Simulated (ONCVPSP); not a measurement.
**Pseudopotential generation for argon: ONCV, PBE**

Aim: build the potential from the settings below, then test how well it stands in for the atom: other configurations, scattering, ghost states and the plane-wave cutoff that it needs.

The numbers are computed with ONCVPSP 4.0.1 (PBE, scalar-relativistic, spin-unpolarised reference atom).

1 further run of the same task is left out (it didn't finish).

## Step 1: Settings

The settings as typed:

```json
{
 "element": "argon (Ar, Z = 18)",
 "type": "optimised norm-conserving Vanderbilt (ONCV)",
 "frozen core": "[Ne]",
 "valence charge": "8",
 "reference configuration": "3s2 3p6",
 "partial waves": "3s: rc 1.15 bohr, ncon 3, nbas 6, qcut 6.4 1/bohr, 2 projectors, debl 2.4 Ha; 3p: rc 1.05 bohr, ncon 5, nbas 10, qcut 8.1 1/bohr, 3 projectors, debl 3.2 Ha; d scattering state at 0.05 Ha: rc 1.25 bohr, ncon 3, nbas 8, qcut 5 1/bohr, 1 projector",
 "local potential": "polynomial inside 1.05 bohr (lpopt 4, dvloc0 4 Ha)",
 "core correction": "polynomial model core, fcfact 0.35"
}
```

An earlier all-electron run gives the scale for the radii.

All-electron outer shells of the reference configuration (PBE, scalar-relativistic, ld1.x):

```tsv
shell	level (eV)	outermost node (bohr)	outermost maximum (bohr)
2s	-296.99	0.12	0.34
2p	-229.89	–	0.28
3s	-24.29	0.52	1.17
3p	-10.27	0.49	1.30
```

## Step 2: Generating the potential

Ar.dat

```
# ATOM AND REFERENCE CONFIGURATION
# atsym  z   nc   nv     iexc    psfile
  Ar 18.00    3    2        4      upf
#
#   n    l    f
    1    0    2.00
    2    0    2.00
    2    1    6.00
    3    0    2.00
    3    1    6.00
#
# PSEUDOPOTENTIAL AND OPTIMIZATION
# lmax
    2
#
#   l,   rc,      ep,       ncon, nbas, qcut
    0    1.15    0.00    3    6    6.40
    1    1.05    0.00    5   10    8.10
    2    1.25    0.05    3    8    5.00
#
# LOCAL POTENTIAL
# lloc, lpopt,  rc(5),   dvloc0
    4    4    1.05    4.00
#
# VANDERBILT-KLEINMAN-BYLANDER PROJECTORs
# l, nproj, debl
    0    2    2.40
    1    3    3.20
    2    1    2.30
#
# MODEL CORE CHARGE
# icmod, fcfact, rcfact
    1    0.35    0.00
#
# LOG DERIVATIVE ANALYSIS
# epsh1, epsh2, depsh
   -2.00    5.00    0.02
#
# OUTPUT GRID
# rlmax, drl
    6.00    0.01
#
# TEST CONFIGURATIONS
# ncnf
    4
# nvcnf
#   n    l    f
    2
    3    0    2.00
    3    1    5.00
#
    2
    3    0    2.00
    3    1    4.00
#
    2
    3    0    2.00
    3    1    3.00
#
    2
    3    0    1.00
    3    1    6.00
#
```

Started as:

```
$ oncvpsp.x < Ar.dat > Ar.out
```

What the program wrote to Ar.out (without the consistency checks and plot data):

```text
ONCVPSP  (Optimized Norm-Conservinng Vanderbilt PSeudopotential)
scalar-relativistic version 4.0.1

#   n    l    f        energy (Ha)
    1    0    2.00    -1.1467100E+02
    2    0    2.00    -1.0914200E+01
    2    1    6.00    -8.4481529E+00
    3    0    2.00    -8.9252841E-01
    3    1    6.00    -3.7741368E-01

Reference configufation results
  iterations    21
  all-electron total energy (Ha)   -5.29229852D+02

Begin loop to  construct optimized pseudo wave functions
and semi-local pseudopoentials for all angular momenta

   Wellstate for l =  0  n =  5
     eigenvalue =   1.5075
     asymptotic potential =   2.0075
     half-point radius =  4.0088

Calculating optimized projector #   1

 for l=   0

    Fraction of norm inside rc  0.348612
    Optimizing pswf for qcut=   6.41 a_B^-1,  ecut=  20.57 Ha
    Residual kinetic energy error=  4.36D-04 Ha

    Energy error per electron        Cutoff
         Ha          eV             Ha
         0.01000     0.27211       14.01
         0.00100     0.02721       18.75
         0.00010     0.00272       36.26
         0.00001     0.00027       70.52

Calculating optimized projector #   2

 for l=   0

    Fraction of norm inside rc  0.060882
    Optimizing pswf for qcut=   6.41 a_B^-1,  ecut=  20.57 Ha
    Residual kinetic energy error=  3.37D-04 Ha

    Energy error per electron        Cutoff
         Ha          eV             Ha
         0.01000     0.27211       12.59
         0.00100     0.02721       17.89
         0.00010     0.00272       53.64
         0.00001     0.00027      112.49

   Wellstate for l =  1  n =  5
     eigenvalue =   2.8226
     asymptotic potential =   3.3226
     half-point radius =  3.0947

   Wellstate for l =  1  n =  6
     eigenvalue =   6.0226
     asymptotic potential =   6.5226
     half-point radius =  2.8243

Calculating optimized projector #   1

 for l=   1

    Fraction of norm inside rc  0.184562
    Optimizing pswf for qcut=   8.10 a_B^-1,  ecut=  32.77 Ha
    Residual kinetic energy error=  1.53D-03 Ha

    Energy error per electron        Cutoff
         Ha          eV             Ha
         0.01000     0.27211        6.83
         0.00100     0.02721       63.09
         0.00010     0.00272      283.47
         0.00001     0.00027      320.34

Calculating optimized projector #   2

 for l=   1

    Fraction of norm inside rc  0.071290
    Optimizing pswf for qcut=   8.10 a_B^-1,  ecut=  32.77 Ha
    Residual kinetic energy error=  2.06D-02 Ha

    Energy error per electron        Cutoff
         Ha          eV             Ha
         0.01000     0.27211       47.66
         0.00100     0.02721      326.30
         0.00010     0.00272      384.36
         0.00001     0.00027      416.11

Calculating optimized projector #   3

 for l=   1

    Fraction of norm inside rc  0.053215
    Optimizing pswf for qcut=   8.10 a_B^-1,  ecut=  32.77 Ha
    Residual kinetic energy error=  2.88D-02 Ha

    Energy error per electron        Cutoff
         Ha          eV             Ha
         0.01000     0.27211       83.60
         0.00100     0.02721      427.98
         0.00010     0.00272      483.61
         0.00001     0.00027      524.06

   Wellstate for l =  2  n =  3
     eigenvalue =   0.0500
     asymptotic potential =   0.5500
     half-point radius = 38.5633

Calculating optimized projector #   1

 for l=   2

    Fraction of norm inside rc  0.000371
    Optimizing pswf for qcut=   5.00 a_B^-1,  ecut=  12.50 Ha
    Residual kinetic energy error=  8.14D-05 Ha

    Energy error per electron        Cutoff
         Ha          eV             Ha
         0.01000     0.27211        0.07
         0.00100     0.02721        3.08
         0.00010     0.00272       11.69
         0.00001     0.00027       43.17

Construct Vanderbilt / Kleinmman-Bylander projectors

B matrix Hermiticity error, ll=   0
   1   2   -1.5003E-04

  Orthonormal projector coefficients  6.8293E+00  9.7549E-01

B matrix Hermiticity error, ll=   1
   1   2   -1.8699E-04
   1   3    3.8336E-04
   2   3    1.4772E-04

  Orthonormal projector coefficients -1.5819E+02  9.5157E+01  2.3771E+00

Model core correction analysis
  based on d2Exc/dn_idn_j

d2excae - all-electron derivatives

   -1.593083D-02   -1.072681D-02
   -1.115584D-02   -7.651995D-03

d2excps - pseudofunction derivatives with no core correction

   -1.781016D-02   -1.228314D-02
   -1.267063D-02   -8.812221D-03

rms 2nd derivative error    1.548773E-03

Polynomial model core charge

d2excps - pseudofunction derivatives with core correction

   -1.654430D-02   -1.116733D-02
   -1.159632D-02   -7.848810D-03

rms 2nd derivative error    4.480990E-04

Pseudoatom total energy  -21.178599

Diagnostic tests using Vanderbilt-Kleinman-Bylander pseudopotentials
  1 or more projectors used as specified by nproj input data

   l    rcore       rmatch      e in        delta e   norm test  slope test

   0   1.1558653   1.1909599  -0.8925284   0.0000018   1.0000497   1.0007809
   0   1.1558653   1.1909599   1.5074716   0.0002049   1.0002380   1.0002380

   1   1.0503633   1.0822546  -0.3774137   0.0000120   1.0000541   1.0000307
   1   1.0503633   1.0822546   2.8225863   0.0000549   1.0003130   1.0003130
   1   1.0503633   1.0822546   6.0225863   0.0000138   1.0004483   1.0004483

   2   1.2568370   1.2949973   0.0500000  -0.0016008   1.0000193   1.0000193

 Testing for bound ghosts
   n   l    E NL Schr. Eq   E Basis Diag.   E Cutoff

   1   0       -0.892527       -0.879539     93.43

       1                       -7.124643    557.22  WARNING - GHOST(-)
   2   1       -0.377402       -0.305628    557.22

 Testing for highly-localized positive-energy ghosts
       l    <radius>/rc     E Basis Diag.   E Cutoff

       1        0.970003       74.275124    557.22  WARNING - GHOST(+)

       1        0.910561      132.030526    557.22  WARNING - GHOST(+)

       1        0.762478      204.804466    557.22  WARNING - GHOST(+)

       1        0.807991      298.593545    557.22  WARNING - GHOST(+)

Test configuration 0

   n   l     f        eae           eps        diff
   1   0  2.0000 -114.67099515
   2   0  2.0000  -10.91419966
   2   1  6.0000   -8.44815295
   3   0  2.0000   -0.89252841   -0.89252657    1.84D-06
   3   1  6.0000   -0.37741368   -0.37740165    1.20D-05

    Total energies and differences
      AE_ref= -5.29229852D+02  AE_tst= -5.29229852D+02  dif=  0.00D+00
      PS_ref= -2.11785987D+01  PS_tst= -2.11785987D+01  dif= -2.49D-14
      PSP excitation error=  2.49D-14

Test configuration 1

   n   l     f        eae           eps        diff
   1   0  2.0000 -115.19253220
   2   0  2.0000  -11.42489004
   2   1  6.0000   -8.96013816
   3   0  2.0000   -1.34860532   -1.34843619    1.69D-04
   3   1  5.0000   -0.81286123   -0.81269723    1.64D-04

    Total energies and differences
      AE_ref= -5.29229852D+02  AE_tst= -5.28639754D+02  dif=  5.90D-01
      PS_ref= -2.11785987D+01  PS_tst= -2.05885071D+01  dif=  5.90D-01
      PSP excitation error=  6.42D-06

Test configuration 2

   n   l     f        eae           eps        diff
   1   0  2.0000 -115.80565027
   2   0  2.0000  -12.01749069
   2   1  6.0000   -9.55511059
   3   0  2.0000   -1.85774851   -1.85701853    7.30D-04
   3   1  4.0000   -1.30176920   -1.30106323    7.06D-04

    Total energies and differences
      AE_ref= -5.29229852D+02  AE_tst= -5.27586549D+02  dif=  1.64D+00
      PS_ref= -2.11785987D+01  PS_tst= -1.95355976D+01  dif=  1.64D+00
      PSP excitation error=  3.03D-04

Test configuration 3

   n   l     f        eae           eps        diff
   1   0  2.0000 -116.50221513
   2   0  2.0000  -12.68245507
   2   1  6.0000  -10.22367197
   3   0  2.0000   -2.41023363   -2.40827749    1.96D-03
   3   1  3.0000   -1.83522280   -1.83328704    1.94D-03

    Total energies and differences
      AE_ref= -5.29229852D+02  AE_tst= -5.26021619D+02  dif=  3.21D+00
      PS_ref= -2.11785987D+01  PS_tst= -1.79717890D+01  dif=  3.21D+00
      PSP excitation error=  1.42D-03

Test configuration 4

   n   l     f        eae           eps        diff
   1   0  2.0000 -115.23780356
   2   0  2.0000  -11.47075794
   2   1  6.0000   -9.00512945
   3   0  1.0000   -1.37151955   -1.37121685    3.03D-04
   3   1  6.0000   -0.83303002   -0.83284469    1.85D-04

    Total energies and differences
      AE_ref= -5.29229852D+02  AE_tst= -5.28102632D+02  dif=  1.13D+00
      PS_ref= -2.11785987D+01  PS_tst= -2.00514363D+01  dif=  1.13D+00
      PSP excitation error=  5.82D-05
```

Wall time 5.8 s (1 thread, shared host).

All-electron and pseudo partial waves u(r) = r·R(r), from the program's wave files:

```tsv
r (bohr)	3p AE	3p PS	3s AE	3s PS
0.062	-0.1211	0.0062	0.2226	0.0136
0.125	-0.2849	0.0232	-0.0576	0.0308
0.188	-0.3747	0.0486	-0.3212	0.0544
0.250	-0.3813	0.0832	-0.4485	0.0862
0.312	-0.3245	0.1280	-0.4493	0.1279
0.375	-0.2251	0.1801	-0.3583	0.1808
0.438	-0.1028	0.2346	-0.2121	0.2439
0.500	0.0259	0.2912	-0.0433	0.3145
0.562	0.1533	0.3526	0.1299	0.3915
0.625	0.2752	0.4164	0.2970	0.4737
0.688	0.3857	0.4759	0.4471	0.5571
0.750	0.4816	0.5294	0.5745	0.6371
0.812	0.5644	0.5829	0.6809	0.7120
0.875	0.6351	0.6393	0.7674	0.7798
0.938	0.6927	0.6930	0.8332	0.8366
1.000	0.7372	0.7371	0.8793	0.8796
1.062	0.7708	0.7708	0.9092	0.9090
1.125	0.7949	0.7949	0.9250	0.9250
1.188	0.8101	0.8101	0.9285	0.9284
1.250	0.8176	0.8175	0.9219	0.9218
1.312	0.8186	0.8185	0.9071	0.9070
1.375	0.8141	0.8141	0.8855	0.8854
1.438	0.8049	0.8049	0.8587	0.8586
1.500	0.7922	0.7922	0.8285	0.8285
1.562	0.7765	0.7765	0.7957	0.7957
1.625	0.7581	0.7581	0.7606	0.7606
```

Densities times 4π (e/bohr³); a dash where the program caps the true core:

```tsv
r (bohr)	pseudo valence	true core	model core
0.062	0.1557	–	50.26
0.188	0.5687	–	48.76
0.312	1.345	–	42.48
0.438	2.341	–	30.78
0.562	3.331	25.52	17.67
0.688	4.182	7.943	7.465
0.812	4.629	2.46	2.46
0.938	4.866	0.7452	0.7452
1.062	4.626	0.2301	0.2301
1.188	4.012	0.06967	0.06967
1.312	3.292	0.02157	0.02157
1.438	2.593	0.006596	0.006596
1.562	2.002	0.002065	0.002065
```

## Step 3: Transferability, from the output's test configurations

Energies count from the reference configuration 3s2 3p6; the error is all-electron less pseudo.

```tsv
valence configuration	charge	ΔE all-electron (eV)	error AE − PS (meV)
3s2 3p5	+1	16.057	+0.2
3s2 3p4	+2	44.717	+8.2
3s2 3p3	+3	87.300	+39
3s1 3p6	+1	30.673	+1.6
```

## Step 4: Logarithmic derivatives

Taken from the files of the generation run. The phase is arctan(r·R′/R) of the radial function R, unwrapped, with energies in Ha. A pole is an energy at which the radial function vanishes at the test radius. The pseudo phase is shifted by a multiple of π to meet the all-electron one at the reference energy. Levels narrower than the energy grid can be missing from the poles. The last column is the largest difference on the grid between −0.5 and +0.5 Ha.

| channel | radius (bohr) | reference (Ha) | poles AE | poles PS | window around the reference with phases within 0.05 rad (Ha) | largest difference near zero (rad) |
| --- | --- | --- | --- | --- | --- | --- |
| s | 1.17 | -0.89 | 4.58 | 4.54 | the whole range | 0.000 |
| p | 1.06 | -0.38 | none | none | the whole range | 0.000 |
| d | 1.27 | 0.05 | 3.60 | 4.14 | below 3.8 | 0.002 |

Phases (rad) along the scan:

```tsv
E (Ha)	d AE	d PS	s AE	s PS
-1.98	0.967	0.972	-0.048	-0.048
-1.62	0.883	0.888	-0.319	-0.319
-1.26	0.768	0.773	-0.567	-0.567
-0.90	0.606	0.609	-0.771	-0.771
-0.54	0.372	0.374	-0.930	-0.930
-0.18	0.053	0.052	-1.053	-1.053
0.18	-0.320	-0.321	-1.147	-1.147
0.54	-0.660	-0.658	-1.222	-1.222
0.90	-0.918	-0.911	-1.282	-1.282
1.26	-1.099	-1.088	-1.331	-1.331
1.62	-1.228	-1.213	-1.372	-1.372
1.98	-1.323	-1.304	-1.407	-1.407
2.34	-1.397	-1.373	-1.438	-1.438
2.70	-1.456	-1.427	-1.465	-1.465
3.06	-1.506	-1.472	-1.489	-1.489
3.42	-1.550	-1.509	-1.510	-1.511
3.78	-1.591	-1.542	-1.530	-1.531
4.14	-1.630	-1.571	-1.549	-1.551
4.50	-1.669	-1.597	-1.567	-1.569
4.86	-1.710	-1.622	-1.584	-1.587
```

## Step 5: Convergence and ghost test

From the same output: the cutoffs (Ha) at which the residual kinetic energy of the hardest occupied pseudo-wave falls to 1 and 0.1 mHa per electron are 63 Ha and 283 Ha.

The program's own ghost test: GHOST(-) flagged for p at -193.9 eV; GHOST(+) flagged for p at 2021.1 eV, p at 3592.7 eV, p at 5573.0 eV, p at 8125.1 eV.

Cutoff (Ha) at which the first wave of each channel reaches a given error (Ha per electron):

```tsv
error	s	p	d
1.0e-02	14.0	6.8	0.1
3.2e-03	16.5	9.1	0.4
1.0e-03	18.8	63.1	3.1
3.2e-04	22.0	234.9	7.3
1.0e-04	36.3	283.5	11.7
3.2e-05	60.1	305.1	16.5
1.0e-05	70.5	320.3	43.2
```

## Step 6: What came out

| quantity | value |
| --- | --- |
| cutoffs for 1 and 0.1 mHa per electron, occupied waves | 63 Ha and 283 Ha |
| bound ghosts | p at -193.87 eV |
| GHOST(+) flags | p at 2021 eV, p at 3593 eV, p at 5573 eV, p at 8125 eV |
| largest test error (AE − PS) | +39 meV, for 3s2 3p3 |
| largest phase difference near zero energy, channels read | 0.002 rad |
| rms error of d²Exc/dn², without and with the model core | 1.55 and 0.45 mHa |

**Reading.** A bound ghost (p) makes it unfit for use: electrons can fall into a state that the atom doesn't have. By total energies transferability is fair: the largest error is 39 meV on 87.3 eV, for 3s2 3p3. That test lies far up in energy; among those under 40 eV, nearer to bonding, the largest error is 1.6 meV. The potential is hard: the looser tolerance needs 63 Ha. The tighter tolerance needs 283 Ha, and converged work needs a cutoff nearer that. At the looser tolerance the 3p wave is the slowest; 3s needs 19 Ha. Near zero energy the phases of the channels with partial waves agree within 0.002 rad. The program also flags highly localised states, GHOST(+) (p). All of this concerns the isolated atom, not yet a solid.
